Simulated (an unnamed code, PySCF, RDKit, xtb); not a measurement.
# Which structure has the formula InSi2HCl2?

Only the formula InSi2HCl2 is given. Aim: find the structure of lowest free energy at 298.15 K, then its properties.

The funnel: GFN2-xTB relaxations, single points with a density functional, relaxations at PBE0-D3(BJ)/def2-SVP, harmonic vibrations, and a last energy at a higher level. All values are calculated.

7 further runs of the same task are left out: 2 that didn't finish, 5 set aside as unsound or not needed.

## Step 1: Candidates

A program enumerates the bonding patterns with one Lewis structure each (two rings at most, one unusual centre or charged pair), with their diastereomers. O–O, O–halogen and N–halogen bonds and N–N–N chains are not drawn. That gives 28 candidates.

c007 Cl[Si]1(Cl)[Si][InH]1 (triplet); c012 Cl/[SiH]=[Si](/Cl)[In]; c068 [SiH]#[Si-](Cl)[In+][Cl]; c070 Cl[Si]#[Si][InH][Cl]; c206 Cl[Si]#[SiH-][In+][Cl]; c245 [Cl][In-]1([Cl])[Si+]=[SiH]1; c325 Cl/[SiH]=[Si-]\[In+][Cl]; c343 Cl[Si](Cl)=[Si-][InH+]; c391 [SiH]#[Si][In]([Cl])[Cl]; c440 Cl/[SiH]=[Si](\Cl)[In] (triplet); c451 Cl[Si@@H]1[Si][In]1[Cl] (triplet); c453 [Si]=[Si](Cl)[InH][Cl] (triplet); c516 Cl[Si]1=[Si+][In@@H-]1[Cl]; c517 Cl/[SiH]=[Si](\Cl)[In]; c526 Cl[Si]1(Cl)[SiH-][In+]1; c678 Cl[Si](Cl)=[SiH][In]; c759 Cl[Si@@H]1[Si][In]1[Cl]; c767 Cl[Si]1(Cl)[Si][InH]1; c791 Cl[Si-]1[In+][Si@@H]1Cl; c828 [Si]=[Si](Cl)[InH][Cl]; c839 [Si]=[SiH][In]([Cl])[Cl]; c850 Cl[Si]1=[Si](Cl)[InH]1; c858 Cl/[SiH]=[Si](/Cl)[In] (triplet); c861 Cl/[SiH]=[Si-]/[In+][Cl]; c885 Cl[Si](Cl)=[SiH][In] (triplet); c903 [Si]=[SiH][In]([Cl])[Cl] (triplet); c940 Cl[Si]1=[SiH][In]1[Cl]; c991 Cl[Si]#[Si-](Cl)[InH+].

Candidates are built by distance geometry, with a force field where one applies, in up to four conformers (letters a to d). 10 starts with atoms placed at random are added, to find patterns that the rules miss.

## Step 2: Search with GFN2-xTB

All 64 starts are relaxed the same way. One of them, c991a (enumerated, embedded by distance geometry), in full:

start.xyz reads:

```xyz
6
c991a
Cl    -3.753820    -0.429006    -0.076052
Cl    -0.938682     2.814406    -3.375478
In     1.509036     0.113918    -2.263549
Si    -2.285115     0.490054    -1.243729
Si    -0.717324     1.094710    -2.177120
H      2.839851    -0.849359    -2.060962
```

Run with:

```sh
$ xtb start.xyz --gfn 2 --opt
```

Output, cut to the lines that bear on the results:

```text
* xtb version 6.7.1
[...]
          :  # basis functions                  51          :
[...]
          :  # electrons                        26          :
[...]
          :  Hamiltonian                  GFN2-xTB          :
[...]
          :  net charge                          0          :
          :  unpaired electrons                  0          :
[...]
   *** convergence criteria satisfied after 22 iterations ***
[...]
   *** GEOMETRY OPTIMIZATION CONVERGED AFTER 52 ITERATIONS ***
[...]
   *** convergence criteria satisfied after 3 iterations ***
[...]
         ::                     SUMMARY                     ::
         :::::::::::::::::::::::::::::::::::::::::::::::::::::
         :: total energy             -14.378094823230 Eh    ::
         :: gradient norm              0.002406063539 Eh/a0 ::
         :: HOMO-LUMO gap              1.190036627548 eV    ::
         ::.................................................::
         :: SCC energy               -14.393383035391 Eh    ::
         :: -> isotropic ES            0.035615751126 Eh    ::
         :: -> anisotropic ES         -0.015283065093 Eh    ::
         :: -> anisotropic XC         -0.023390762598 Eh    ::
         :: -> dispersion             -0.007909680855 Eh    ::
         :: repulsion energy           0.015288212161 Eh    ::
         :: add. restraining           0.000000000000 Eh    ::
         :: total charge               0.000000000000 e     ::
         :::::::::::::::::::::::::::::::::::::::::::::::::::::
[...]
        13        2.0000           -0.3118225              -8.4851 (HOMO)
        14                         -0.2680894              -7.2951 (LUMO)
[...]
          | TOTAL ENERGY              -14.378094823230 Eh   |
          | GRADIENT NORM               0.002406063539 Eh/α |
          | HOMO-LUMO GAP               1.190036627548 eV   |
           -------------------------------------------------
[...]
```

## Step 3: The minima found

64 of the 64 relaxations converged; 16 ended on a minimum already found. 48 distinct structures remain, the lowest 22 here:

```
label             start                   SMILES after     spin  energy (kcal/mol)           note
c767b  drawn and random      [Cl][In]1[SiH][Si][Cl]1 ‡  singlet                0.0  bonds changed
c791a             drawn      [Cl][In]1[SiH][Si][Cl]1 ‡  singlet                0.0  bonds changed
c325b             drawn      [Si]1[SiH][Cl][In][Cl]1 ‡  singlet                4.1  bonds changed
c325a             drawn      [Si]1[SiH][Cl][In][Cl]1 ‡  singlet                4.2  bonds changed
c391a             drawn      [Si]1[SiH][Cl][In][Cl]1 ‡  singlet                4.5  bonds changed
c759a             drawn        [Cl][SiH][Si][In][Cl] ‡  singlet               13.0  bonds changed
c991a             drawn        [Cl][Si][SiH][In][Cl] ‡  singlet               14.2  bonds changed
c012a             drawn      [Cl][Si]1[SiH][Cl][In]1 ‡  singlet               14.4  bonds changed
 c984            random     [Cl][Si][Si][Cl][In].[H] ‡  singlet               15.0  loosely bound
 c136            random      [SiH][Si]([Cl])[In][Cl] ‡  singlet               15.1               
c526a             drawn      [Cl][Si]1[SiH][In]1[Cl] ‡  singlet               15.1  bonds changed
c678a             drawn        [Cl][Si][SiH][In][Cl] ‡  singlet               17.1  bonds changed
c206b             drawn        [Cl][Si][SiH][In][Cl] ‡  singlet               17.5               
c517a             drawn        [Cl][SiH][Si][In][Cl] ‡  singlet               17.5  bonds changed
c861b             drawn        [Cl][SiH][Si][In][Cl] ‡  singlet               20.2               
c861a             drawn        [Cl][SiH][Si][In][Cl] ‡  singlet               20.2               
c903d             drawn        [Si][SiH][Cl]->[In][Cl]  triplet               20.7  bonds changed
c903b             drawn        [Si][SiH][Cl]->[In][Cl]  triplet               20.7  bonds changed
c903a             drawn        [Si][SiH][Cl]->[In][Cl]  triplet               20.7  bonds changed
c903c             drawn        [Si][SiH][Cl]->[In][Cl]  triplet               20.8  bonds changed
 c477            random    [Si]1[Cl][In]12[SiH][Cl]2 ‡  singlet               21.6               
c858b             drawn  [SiH]1[Cl]->[In]2<-[Cl][Si]12  triplet               24.8  bonds changed
```

‡ marks the bonded skeleton alone, with all bonds drawn single: no Lewis structure was assigned that passes a check against the bond lengths.

GFN2-xTB has no spin polarisation, so it can't rank spin states and is rough for open shells.

## Step 4: Screening with a density functional

A choice of the minima (the low ones first, few conformers of a pattern, up to a cap) and the lowest that fell apart get a single point at r2SCAN-D4/def2-SVP on the tight-binding geometry, and one at HF/STO-3G for comparison. The lowest singlets are also tried as triplets at the same geometry (label ending in t). Within 40 kcal/mol but not screened, among others: c391a, c206b, c903a, c903c, c477, c858b, c809, c369, c070a, c839b and 13 more. The first, c767b:

input.yaml reads:

```yaml
crystal:
  periodic: [false, false, false]
  atoms:
    - {symbol: Cl, position_ang: [2.029134, 1.726306, -0.260771]}
    - {symbol: Cl, position_ang: [0.261986, -1.483965, -0.228680]}
    - {symbol: In, position_ang: [0.365516, 0.449840, -2.101132]}
    - {symbol: Si, position_ang: [1.026847, 0.649853, 1.462782]}
    - {symbol: Si, position_ang: [-1.073574, 0.699024, 0.491513]}
    - {symbol: H, position_ang: [-1.741478, -0.113228, 1.570162]}
basis:
  gaussian: {orbitals: def2-SVP}
hamiltonian: {xc: r2scan, dispersion: d4}
scf: {lower_state_search: off}
output: {orbitals: {seedname: orbitals}}
```

Run with:

```sh
$ dft run input.yaml --threads 1 --pin off --max-ram 2610MiB --events-out events.jsonl --progress --plain --runs-dir runs
```

Output, cut to the lines that bear on the results:

```text
Warning: RAYON_NUM_THREADS=1 ignored (pool sized by the plan → 1); use --threads N
Functional definition: r2SCAN
  name "r2SCAN"
[...]
1156 factors; their error is unknown
[...]
mean field -45977.99782065 eV, -1689.6602549025 hartree, gradient 3.4e-6 eV, S^2 0.000000; 0 other end points of the search recorded, 0 dependent functions left out
reference -45977.99783177 eV, -1689.6602553113 hartree; 42, 42 occupied and 61, 61 virtual orbitals, 1156 factors
Total energy: -45978.07166483 eV, -1689.6629686263 hartree
Checks for a lower state left out: stability, starts, cluster_reference, orbital_swaps, neighbouring_geometries, increment
```

It took 9.9 s on 1 thread of AMD EPYC (Zen 3), shared host; peak memory 0.15 GiB.

Relative energies in kcal/mol, each column from its lowest structure that stays in one piece:

```
 label                      SMILES     spin  GFN2-xTB  HF/STO-3G  r2SCAN-D4/def2-SVP
 c012a   [Cl][Si]1[SiH][Cl][In]1 ‡  singlet      14.4       20.8                 0.0
 c759a     [Cl][SiH][Si][In][Cl] ‡  singlet      13.0       31.2                 8.5
 c325a   [Si]1[SiH][Cl][In][Cl]1 ‡  singlet       4.2       32.1                 8.8
 c767b   [Cl][In]1[SiH][Si][Cl]1 ‡  singlet       0.0        0.0                 8.9
 c791a   [Cl][In]1[SiH][Si][Cl]1 ‡  singlet       0.0        1.0                 9.2
 c325b   [Si]1[SiH][Cl][In][Cl]1 ‡  singlet       4.1       33.6                10.2
  c136   [SiH][Si]([Cl])[In][Cl] ‡  singlet      15.1       18.5                16.0
 c991a     [Cl][Si][SiH][In][Cl] ‡  singlet      14.2       15.9                18.4
 c526a   [Cl][Si]1[SiH][In]1[Cl] ‡  singlet      15.1       21.4                20.5
 c861a     [Cl][SiH][Si][In][Cl] ‡  singlet      20.2       42.6                21.7
 c861b     [Cl][SiH][Si][In][Cl] ‡  singlet      20.2       42.8                22.0
 c903d     [Si][SiH][Cl]->[In][Cl]  triplet      20.7       26.5                26.0
 c903b     [Si][SiH][Cl]->[In][Cl]  triplet      20.7       25.6                26.3
 c678a     [Cl][Si][SiH][In][Cl] ‡  singlet      17.1       24.4                29.3
  c984  [Cl][Si][Si][Cl][In].[H] ‡  singlet      15.0       63.4                31.6
 c517a     [Cl][SiH][Si][In][Cl] ‡  singlet      17.5       53.0                32.5
c012at   [Cl][Si]1[SiH][Cl][In]1 ‡  triplet         –          –                34.2
c759at     [Cl][SiH][Si][In][Cl] ‡  triplet         –          –                37.9
c325at   [Si]1[SiH][Cl][In][Cl]1 ‡  triplet         –          –                38.1
```

‡ marks the bonded skeleton alone, with all bonds drawn single: no Lewis structure was assigned that passes a check against the bond lengths.

Measured from c012a, GFN2-xTB misplaces c984 by 31 kcal/mol against r2SCAN-D4/def2-SVP, so minima dropped on its energies alone could hide the lowest isomer.

## Step 5: Relaxing the best candidates

6 candidates are relaxed at PBE0-D3(BJ)/def2-SVP (chosen among the lowest in one piece). The first, c012a:

input.yaml reads:

```yaml
crystal:
  periodic: [false, false, false]
  atoms:
    - {symbol: Cl, position_ang: [0.435966, -0.141673, 0.069917]}
    - {symbol: Cl, position_ang: [-1.799234, 2.154062, -4.209432]}
    - {symbol: In, position_ang: [1.844261, -0.103106, -2.147105]}
    - {symbol: Si, position_ang: [-1.238665, 0.169722, -1.536273]}
    - {symbol: Si, position_ang: [-0.369946, 1.917577, -2.609284]}
    - {symbol: H, position_ang: [-2.119432, -0.809954, -0.848222]}
basis:
  gaussian: {orbitals: def2-SVP}
hamiltonian: {xc: pbe0, dispersion: d3bj}
scf: {lower_state_search: off}
relax: {f_tol: 0.003}
```

Run with:

```sh
$ dft run input.yaml --threads 1 --pin off --max-ram 2610MiB --events-out events.jsonl --progress --plain --runs-dir runs
```

Output, cut to the lines that bear on the results:

```text
Warning: RAYON_NUM_THREADS=1 ignored (pool sized by the plan → 1); use --threads N
[...]
Functional definition: PBE0
  name "PBE0"
[...]
1114 factors; integrals over basis functions are off by at most 3.2e-4 eV
[...]
mean field -45964.57852586 eV, -1689.1671049151 hartree, gradient 3.0e-6 eV, S^2 0.000000; 0 other end points of the search recorded, 0 dependent functions left out
[...]
Atom 2 at     1.874119     0.016846    -2.464968 Å, force     0.000066     0.000604     0.000138 eV/Å
Atom 3 at    -1.132589     0.217260    -1.283926 Å, force    -0.000528     0.000145     0.000063 eV/Å
Atom 4 at    -0.351769     1.864421    -2.547509 Å, force     0.000255    -0.001168    -0.000133 eV/Å
Atom 5 at    -2.249546    -0.746998    -1.040528 Å, force    -0.000064     0.000159     0.000120 eV/Å
Dipole moment:     0.422553    -0.395992     0.000237 e Å
Checks for a lower state left out: stability, starts, cluster_reference, orbital_swaps, neighbouring_geometries, increment
```

Wall time 2.2 min (1 thread of AMD EPYC (Zen 3), shared host); peak memory 0.24 GiB.

Energy change by step (eV): 0.0000, -0.2207, -0.3030, -0.3473, -0.3117, -0.3687, -0.3671, -0.3703, -0.3704, -0.3704, -0.3704, -0.3704.

After the run. Bond lengths: Cl1–Si4 2.131 Å, Cl2–Si5 2.121 Å, In3–Si5 2.894 Å, Si4–Si5 2.218 Å, Si4–H6 1.496 Å. Angles: Cl1–Si4–Si5 106.9°, Cl2–Si5–In3 123.5°, Cl2–Si5–Si4 104.6°, In3–Si5–Si4 77.3°, Cl1–Si4–H6 106.5°, Si5–Si4–H6 146.6°.

## Step 6: The relaxed candidates

```
label     spin  r2SCAN-D4/def2-SVP (kcal/mol)  PBE0-D3(BJ)/def2-SVP, relaxed (kcal/mol)     time                                     note
c325a  singlet                            8.8                                       0.0  1.7 min  rearranged to [Cl][SiH]1[Si][Cl][In]1 ‡
c325b  singlet                           10.2                                       0.0  2.1 min                    same minimum as c325a
c759a  singlet                            8.5                                       4.1    3 min  rearranged to [Cl][SiH][Si]1[Cl][In]1 ‡
c012a  singlet                            0.0                                       4.4  2.2 min     rearranged to Cl/[SiH]=[Si](/Cl)[In]
c791a  singlet                            9.2                                       5.4  2.5 min                    same minimum as c767b
c767b  singlet                            8.9                                       5.4  2.3 min  rearranged to [Cl][Si]1[Cl][SiH]1[In] ‡
```

‡ marks the bonded skeleton alone, with all bonds drawn single: no Lewis structure was assigned that passes a check against the bond lengths.

c325a: Bond lengths: Cl2–In3 2.852 Å, Cl1–Si4 2.124 Å, Cl2–Si5 2.237 Å, Si4–Si5 2.241 Å, Si4–H6 1.495 Å. Angles: In3–Cl2–Si5 76.7°, Cl1–Si4–Si5 124.6°, Cl2–Si5–Si4 94.4°, Cl1–Si4–H6 106.2°, Si5–Si4–H6 127.6°.

c325b: Bond lengths: Cl2–In3 2.852 Å, Cl1–Si4 2.124 Å, Cl2–Si5 2.237 Å, Si4–Si5 2.241 Å, Si4–H6 1.495 Å. Angles: In3–Cl2–Si5 76.7°, Cl1–Si4–Si5 124.7°, Cl2–Si5–Si4 94.4°, Cl1–Si4–H6 106.2°, Si5–Si4–H6 127.6°.

c759a: Bond lengths: Cl2–In3 2.859 Å, Cl1–Si4 2.075 Å, Cl2–Si5 2.280 Å, Si4–Si5 2.231 Å, Si4–H6 1.499 Å. Angles: In3–Cl2–Si5 70.6°, Cl1–Si4–Si5 121.2°, Cl2–Si5–Si4 90.1°, Cl1–Si4–H6 107.1°, Si5–Si4–H6 131.6°.

c012a: Bond lengths: Cl1–Si4 2.131 Å, Cl2–Si5 2.121 Å, In3–Si5 2.894 Å, Si4–Si5 2.218 Å, Si4–H6 1.496 Å. Angles: Cl1–Si4–Si5 106.9°, Cl2–Si5–In3 123.5°, Cl2–Si5–Si4 104.6°, In3–Si5–Si4 77.3°, Cl1–Si4–H6 106.5°, Si5–Si4–H6 146.6°.

## Step 7: Vibrations and thermal terms

The lowest few in one piece go on as finalists. Harmonic vibrations at PBE0-D3(BJ)/def2-SVP test each finalist and give the zero-point energy and the thermal terms. The first, c325a:

input.yaml reads:

```yaml
basis:
  gaussian: {orbitals: def2-SVP}
crystal:
  periodic: [false, false, false]
  atoms:
    - {symbol: Cl, position_ang: [-0.295464, 1.017980, 0.134529]}
    - {symbol: Cl, position_ang: [1.159339, 1.615127, -3.166643]}
    - {symbol: In, position_ang: [-1.442001, 2.453470, -2.350670]}
    - {symbol: Si, position_ang: [-0.776068, -0.369247, -1.400715]}
    - {symbol: Si, position_ang: [-0.102547, -0.195596, -3.531101]}
    - {symbol: H, position_ang: [-1.870070, -1.230506, -0.857150]}
total_charge: 0
hamiltonian: {xc: pbe0, dispersion: d3bj}
scf: {lower_state_search: "off"}
phonons: {}
```

Run with:

```sh
$ dft run input.yaml --threads 1 --pin off --max-ram 2610MiB --events-out events.jsonl --progress --plain --runs-dir runs
```

Output, cut to the lines that bear on the results:

```text
Warning: RAYON_NUM_THREADS=1 ignored (pool sized by the plan → 1); use --threads N
Functional definition: PBE0
  name "PBE0"
[...]
1117 factors; integrals over basis functions are off by at most 2.2e-4 eV
[...]
mean field -45965.12214743 eV, -1689.1870826391 hartree, gradient 5.1e-6 eV, S^2 0.000000; 0 other end points of the search recorded, 0 dependent functions left out
[...]
Atom 4 at    -0.102547    -0.195596    -3.531101 Å, force     0.000446    -0.000139    -0.001867 eV/Å
Atom 5 at    -1.870070    -1.230506    -0.857150 Å, force     0.000001     0.000421    -0.000098 eV/Å
Dipole moment:    -0.462077     0.227326     0.051581 e Å
Vibrations: 71.87 81.04 118.57 127.88 153.46 230.02 388.15 400.05 419.46 545.34 753.61 2220.93 cm⁻¹, zero-point energy 0.341600 eV
Checks for a lower state left out: stability, starts, cluster_reference, orbital_swaps, neighbouring_geometries, increment
```

Run time: 5.7 min. Hardware: 1 thread of AMD EPYC (Zen 3), shared host; peak memory 0.24 GiB.

## Step 8: Thermal terms of the finalists

At 298.15 K and 1 atm, ideal gas, rigid rotor and harmonic oscillator:

```
label                     SMILES     spin  point group  lowest mode (cm⁻¹)  zero-point (kcal/mol)  G − E (kcal/mol)
c325a  [Cl][SiH]1[Si][Cl][In]1 ‡  singlet           C1                  72                    7.9             -15.1
c759a  [Cl][SiH][Si]1[Cl][In]1 ‡  singlet           C1                  18                    7.8             -16.4
c012a     Cl/[SiH]=[Si](/Cl)[In]  singlet           C1                  61                    7.8             -15.8
c767b  [Cl][Si]1[Cl][SiH]1[In] ‡  singlet           C1                  38                    7.6             -15.5
```

Chiral structures get −RT ln 2 for their mirror image.

‡ marks the bonded skeleton alone, with all bonds drawn single: no Lewis structure was assigned that passes a check against the bond lengths.

## Step 9: Last filter: a higher level

Single points at CCSD(T)/def2-SVP + MP2/def2-TZVPP - MP2/def2-SVP on the refined geometries decide the order.

c325a, CCSD(T)/def2-SVP:

input.yaml: that of step 7 with these lines changed.

```diff
@@ -1,3 +1 @@
-basis:
-  gaussian: {orbitals: def2-SVP}
 crystal:
@@ -11,5 +9,7 @@
     - {symbol: H, position_ang: [-1.870070, -1.230506, -0.857150]}
-total_charge: 0
-hamiltonian: {xc: pbe0, dispersion: d3bj}
-scf: {lower_state_search: "off"}
-phonons: {}
+basis:
+  gaussian:
+    orbitals: def2-SVP
+correlation:
+  method: ccsd_t
+  frozen_orbitals: {Si: 5, Cl: 5, H: 0, In: 4}
```

Run with:

```sh
$ dft run input.yaml --threads 1 --pin off --max-ram 2610MiB --events-out events.jsonl --progress --plain --runs-dir runs
```

Output, cut to the lines that bear on the results:

```text
Warning: RAYON_NUM_THREADS=1 ignored (pool sized by the plan → 1); use --threads N
Functional definition: HF
  name "HF"
[...]
1041 factors; integrals over basis functions are off by at most 8.3e-4 eV
[...]
mean field -45884.91456405 eV, -1686.2395083166 hartree, gradient 5.3e-6 eV, S^2 0.000000; 0 other end points of the search recorded, 0 dependent functions left out; unrestricted orbitals would lower it
24 core orbitals not correlated: weight in the atoms' cores, before any rotation towards them, 1.000 or more for the frozen orbitals, at most 0.000 for the correlated occupied ones
reference -45884.91456405 eV, -1686.2395083166 hartree; 18, 18 occupied and 61, 61 virtual orbitals, 1041 factors
second order -14.07004132 eV of doubles, -0.00000000 eV of singles
cycle   1  -14.99883029 eV  change   -9.3e-1 eV  update   1.2e-1
[...]
cycle  10  -15.55358208 eV  change    3.9e-5 eV  update   3.0e-5
perturbative correction -0.60802133 eV, -0.0223443716 hartree
Total energy: -45901.07616746 eV, -1686.8334362871 hartree
```

Wall time 35 s (1 thread of AMD EPYC (Zen 3), shared host); peak memory 0.38 GiB.

## Step 10: c325a at MP2/def2-TZVPP

input.yaml reads:

```yaml
crystal:
  periodic: [false, false, false]
  atoms:
    - symbol: Cl
      position_ang: [-0.295464, 1.017980, 0.134529]
    - symbol: Cl
      position_ang: [1.159339, 1.615127, -3.166643]
    - symbol: In
      position_ang: [-1.442001, 2.453470, -2.350670]
    - symbol: Si
      position_ang: [-0.776068, -0.369247, -1.400715]
    - symbol: Si
      position_ang: [-0.102547, -0.195596, -3.531101]
    - symbol: H
      position_ang: [-1.870070, -1.230506, -0.857150]
basis:
  gaussian:
    orbitals: def2-TZVPP
magnetization:
  spin_polarized: false
  initial_magnetization: 0
correlation:
  method: mp2
  frozen_orbitals: {Si: 5, Cl: 5, H: 0, In: 4}
```

Run with:

```sh
$ dft run input.yaml --threads 1 --pin off --max-ram 2610MiB --events-out events.jsonl --progress --plain --runs-dir runs
```

Output, cut to the lines that bear on the results:

```text
Warning: RAYON_NUM_THREADS=1 ignored (pool sized by the plan → 1); use --threads N
Functional definition: HF
  name "HF"
[...]
1567 factors; integrals over basis functions are off by at most 6.6e-4 eV
[...]
mean field -45899.14059307 eV, -1686.7623052403 hartree, gradient 2.4e-6 eV, S^2 0.000000; 2 other end points of the search recorded, 0 dependent functions left out; unrestricted orbitals would lower it
24 core orbitals not correlated: weight in the atoms' cores, before any rotation towards them, 1.000 or more for the frozen orbitals, at most 0.000 for the correlated occupied ones
reference -45899.14059307 eV, -1686.7623052403 hartree; 18, 18 occupied and 190, 190 virtual orbitals, 1567 factors
second order -24.05293345 eV of doubles, -0.00000000 eV of singles
Total energy: -45923.19352652 eV, -1687.6462342410 hartree
```

It took 46 s on 1 thread of AMD EPYC (Zen 3), shared host; peak memory 0.61 GiB.

[end of part 1 of 2]
